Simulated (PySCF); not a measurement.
**C₅H₅FO: NMR shifts and electronic excitations**

Wanted: the NMR shifts and electronic excitations of C₅H₅FO (`C=C/C=C\C(=O)F`), by calculation.

Computed with PySCF 2.14.0, with density-fitted response routines of our own, on a single molecule in the gas phase. Atoms count from 0, in the outputs and in this text.

### 1 The molecule as given

12 atoms, charge 0, multiplicity 1; geometry from: GFN2-xTB, normal-mode sample at 1000 K. It lies 1.87 eV above the xTB minimum.

Bonds of the start (Å): C0–C1 1.42, C1–C2 1.44, C2–C3 1.32, C3–C4 1.45, C4–O5 1.15, C4–F6 1.61, C0–H7 1.19, C0–H8 1.18, C1–H9 1.18, C2–H10 1.09, C3–H11 1.17.

### 2 Chemical shifts: PBE0/pcSseg-1

What the job is given:

```
{"job": {"kind": "nmr", "xc": "PBE0", "basis": "pcSseg-1"}, "charge": 0, "multiplicity": 1}
C      2.396181    -0.075493    -0.176235
C      1.039140    -0.497768    -0.272670
C      0.119725     0.613182    -0.249349
C     -1.172720     0.574186     0.037767
C     -1.985462    -0.555854     0.428915
O     -1.922217    -1.662508     0.750788
F     -3.424185     0.171289     0.501787
H      2.796270     1.049118    -0.124994
H      3.320815    -0.778410    -0.366330
H      0.766497    -1.643287    -0.313296
H      0.816166     1.447584    -0.378929
H     -1.820860     1.507641     0.315288
```

Level: GIAO PBE0/pcSseg-1 NMR shielding, non-relativistic, gas phase.

The run is started by

```
OMP_NUM_THREADS=1 python probes_run.py task.json out
```

The driver reads the jobs from task.json and runs them one after another.

What it wrote:

```text
coarse grid: 10704 points
cycle   1  E = -367.8513866910  dE =  7.680e-01  |g| = 8.974e-01  |ddm| = 3.101e+00
cycle   2  E = -367.4807371466  dE =  3.706e-01  |g| = 1.741e+00  |ddm| = 2.012e+00
cycle   3  E = -367.9994164373  dE = -5.187e-01  |g| = 1.237e-01  |ddm| = 1.394e+00
cycle   4  E = -368.0012766809  dE = -1.860e-03  |g| = 9.499e-02  |ddm| = 1.691e-01
cycle   5  E = -368.0031000142  dE = -1.823e-03  |g| = 2.845e-02  |ddm| = 7.823e-02
cycle   6  E = -368.0032800609  dE = -1.800e-04  |g| = 4.833e-03  |ddm| = 2.654e-02
cycle   7  E = -368.0032844868  dE = -4.426e-06  |g| = 1.917e-03  |ddm| = 4.181e-03
final grid: 105712 points
cycle   8  E = -368.0607237414  dE = -9.144e-06  |g| = 1.104e-02  |ddm| = 2.964e-02
cycle   9  E = -368.0606499156  dE =  7.383e-05  |g| = 2.287e-02  |ddm| = 1.929e-02
cycle  10  E = -368.0607460969  dE = -9.618e-05  |g| = 1.625e-03  |ddm| = 1.331e-02
cycle  11  E = -368.0607466423  dE = -5.455e-07  |g| = 3.090e-04  |ddm| = 1.609e-03
cycle  12  E = -368.0607466552  dE = -1.287e-08  |g| = 1.262e-04  |ddm| = 2.901e-04
cycle  13  E = -368.0607466584  dE = -3.205e-09  |g| = 2.750e-05  |ddm| = 1.177e-04
cycle  14  E = -368.0607466586  dE = -1.437e-10  |g| = 1.486e-05  |ddm| = 4.262e-05
converged SCF energy = -368.0607466586

GIAO shielding tensors (ppm)
atom      isotropic    diamagn.    paramagn.     s11        s22        s33       span
  0 C       12.969     253.910    -240.941    -93.562      4.721    127.749    221.312
  1 C       25.207     255.398    -230.191    -95.017     19.651    150.988    246.006
  2 C       25.177     255.344    -230.167    -68.527     10.552    133.508    202.035
  3 C       70.587     251.262    -180.676      6.740     76.147    128.872    122.131
  4 C       23.786     254.533    -230.748    -83.052     13.126    141.283    224.335
  5 O      -89.058     401.863    -490.920   -248.609   -187.845    169.282    417.891
  6 F      -47.387     479.484    -526.871   -309.010   -160.992    327.843    636.853
  7 H       23.078      27.756      -4.678     19.922     23.129     26.182      6.260
  8 H       23.536      26.121      -2.585     21.641     22.884     26.083      4.442
  9 H       22.134      28.797      -6.663     19.952     20.882     25.569      5.617
 10 H       23.470      32.902      -9.432     20.636     21.311     28.463      7.827
 11 H       23.606      27.131      -3.525     18.736     24.256     27.826      9.090
```

Wall time 34 s (1 thread, shared host).

The references, computed at this level on geometries of the same kind, shield at (ppm): 1H TMS 31.72, 13C TMS 186.9, 19F CFCl3 170.9, 17O H2O 336.1. Their shielding less the atom's gives the shift. The references are single molecules in the gas phase, so shifts against H2O, NH3 or PH3 are not on the usual liquid scales. Each atom is listed at this fixed geometry, with no averaging over motion; a spectrum would average atoms that exchange fast.

| atoms | environment | σ (ppm) | δ (ppm) |
| --- | --- | --- | --- |
| C0 | terminal =CH2 carbon | 13.0 | 174.0 |
| C4 | carbonyl carbon | 23.8 | 163.1 |
| C2 | β carbon of a C=C–C=O unit | 25.2 | 161.7 |
| C1 | alkene CH | 25.2 | 161.7 |
| C3 | α carbon of a C=C–C=O unit | 70.6 | 116.3 |
| H9 | hydrogen on an alkene CH | 22.13 | 9.58 |
| H7 | hydrogen on a terminal =CH2 carbon | 23.08 | 8.64 |
| H10 | hydrogen on a β carbon of a C=C–C=O unit | 23.47 | 8.25 |
| H8 | hydrogen on a terminal =CH2 carbon | 23.54 | 8.18 |
| H11 | hydrogen on an α carbon of a C=C–C=O unit | 23.61 | 8.11 |
| O5 | carbonyl oxygen | -89.1 | 425.1 |
| F6 | fluorine bonded to C | -47.4 | 218.3 |

The run also stored atomic charges by several schemes (e):

| atoms | Mulliken | IAO | Hirshfeld | ESP fit |
| --- | --- | --- | --- | --- |
| C0 | -0.27 | -0.24 | -0.05 | -0.40 |
| C1 | -0.18 | -0.13 | -0.03 | -0.11 |
| C2 | -0.01 | -0.07 | -0.01 | 0.06 |
| C3 | -0.21 | -0.22 | -0.06 | -0.46 |
| C4 | 0.54 | 0.58 | 0.25 | 0.81 |
| O5 | -0.28 | -0.30 | -0.16 | -0.40 |
| F6 | -0.43 | -0.43 | -0.24 | -0.40 |

Mayer bond orders: C0–C1 1.79, C1–C2 1.12, C2–C3 1.62, C3–C4 1.09, C4–O5 2.15, C4–F6 0.72.

### 3 Excited states and response: PBE0/def2-SVPD

Settings changed since step 2:

```diff
@@ -1,2 +1,2 @@
-{"job": {"kind": "nmr", "xc": "PBE0", "basis": "pcSseg-1"}, "charge": 0, "multiplicity": 1}
+{"job": {"kind": "uv", "xc": "PBE0", "basis": "def2-SVPD", "nstates": 5, "ntriplets": 2}, "charge": 0, "multiplicity": 1}
 C      2.396181    -0.075493    -0.176235
```

Level: TDDFT PBE0/def2-SVPD, vertical, gas phase, core orbitals frozen in the response.

What it wrote:

```text
coarse grid: 10704 points
cycle   1  E = -367.6471305278  dE =  7.096e-01  |g| = 8.462e-01  |ddm| = 4.942e+00
cycle   2  E = -367.2812947419  dE =  3.658e-01  |g| = 1.677e+00  |ddm| = 2.512e+00
cycle   3  E = -367.7867266338  dE = -5.054e-01  |g| = 1.141e-01  |ddm| = 1.801e+00
cycle   4  E = -367.7883811944  dE = -1.655e-03  |g| = 8.801e-02  |ddm| = 2.738e-01
cycle   5  E = -367.7899713247  dE = -1.590e-03  |g| = 2.652e-02  |ddm| = 1.219e-01
cycle   6  E = -367.7901320859  dE = -1.608e-04  |g| = 4.052e-03  |ddm| = 3.976e-02
cycle   7  E = -367.7901352556  dE = -3.170e-06  |g| = 1.633e-03  |ddm| = 8.354e-03
final grid: 105712 points
cycle   8  E = -367.8472680134  dE = -1.225e-05  |g| = 1.025e-02  |ddm| = 1.331e-01
cycle   9  E = -367.8472009389  dE =  6.707e-05  |g| = 2.119e-02  |ddm| = 3.157e-02
cycle  10  E = -367.8472885579  dE = -8.762e-05  |g| = 1.559e-03  |ddm| = 2.120e-02
cycle  11  E = -367.8472890884  dE = -5.305e-07  |g| = 3.123e-04  |ddm| = 2.232e-03
cycle  12  E = -367.8472891038  dE = -1.536e-08  |g| = 1.191e-04  |ddm| = 4.315e-04
cycle  13  E = -367.8472891068  dE = -3.014e-09  |g| = 2.768e-05  |ddm| = 2.006e-04
cycle  14  E = -367.8472891069  dE = -1.287e-10  |g| = 1.651e-05  |ddm| = 7.848e-05
converged SCF energy = -367.8472891069

Static polarisability (au): isotropic 79.038, principal 43.216 65.157 128.742

Singlet excitations
state   eV       nm        f      main configurations
  1   4.6140    268.7   0.51572   H->L 0.93
  2   4.9240    251.8   0.01756   H-1->L 0.93
  3   5.9136    209.7   0.02008   H-2->L 0.94
  4   6.1311    202.2   0.07968   H->L+1 0.58, H-3->L 0.36
  5   6.3663    194.8   0.01070   H-5->L 0.44, H-4->L 0.39, H-3->L 0.11

Triplet excitations (Tamm-Dancoff, eV): 2.3687 4.2942
```

It took 50 s on 1 thread, shared host.

Frontier orbitals and where they lie:

```
orbital      eV                       atoms
 HOMO−3  -10.32   C2 28 %, C1 21 %, C3 17 %
 HOMO−2  -10.23     F6 76 %, C3 7 %, O5 5 %
 HOMO−1   -9.40    O5 41 %, F6 32 %, C3 8 %
   HOMO   -7.80   C0 28 %, C3 22 %, C1 20 %
   LUMO   -2.95   C0 23 %, C2 18 %, C3 15 %
 LUMO+1   -0.63   C1 28 %, C0 17 %, C4 14 %
 LUMO+2    0.40  C0 23 %, H7 21 %, H10 17 %
```

With each of the 5 states as a Gaussian band of 0.4 eV half-width at 1/e, the curve within the window shown has maxima at 268 nm (ε 21,000), 203 nm (ε 4,100) L/(mol cm). Beyond the last state computed it falls off for lack of states. The curve at chosen wavelengths:

nm, ε (L/mol/cm) and a bar:
```
      186        809 
      191       1924 ##
      196       3253 ####
      201       4078 #####
      206       3946 #####
      210       3269 ####
      215       2180 ##
      220       1275 #
      225        810 
      230        916 
      235       1772 #
      240       3630 ####
      245       6638 #########
      249       9760 #############
      254      14055 ###################
      259      17941 #########################
      264      20524 #############################
      269      21262 ##############################
      274      20140 ############################
      279      17603 #########################
      284      14312 ####################
      288      11571 ################
      293       8413 ###########
      298       5801 #######
      303       3814 ####
      308       2404 ##
```

Further results of this job:

```
           property  computed
  dipole moment (D)      5.49
polarisability (Å³)     11.71
 HOMO–LUMO gap (eV)      4.85
      −ε(HOMO) (eV)      7.80
```

### 4 Outcome

| quantity | value |
| --- | --- |
| 13C shifts against TMS (PBE0/pcSseg-1) | 174.0, 163.1, 161.7, 161.7, 116.3 ppm |
| 1H shifts against TMS (PBE0/pcSseg-1) | 9.58, 8.64, 8.25, 8.18, 8.11 ppm |
| 17O shifts against H2O (PBE0/pcSseg-1) | 425.1 ppm |
| 19F shifts against CFCl3 (PBE0/pcSseg-1) | 218.3 ppm |
| lowest singlet (PBE0/def2-SVPD) | 4.61 eV (269 nm), f = 0.516 |
| lowest triplet | 2.37 eV |

Shifts at one fixed geometry are not the observed spectrum, which averages over the motion. At PBE0/pcSseg-1: The widest tensor belongs to F6: span 637 ppm, with a paramagnetic part of -527 ppm. The first singlet state (HOMO→LUMO 0.93) lies at 4.61 eV and is bright. The lowest triplet lies 2.25 eV below the lowest singlet (triplets in Tamm-Dancoff, singlets in full TDDFT).
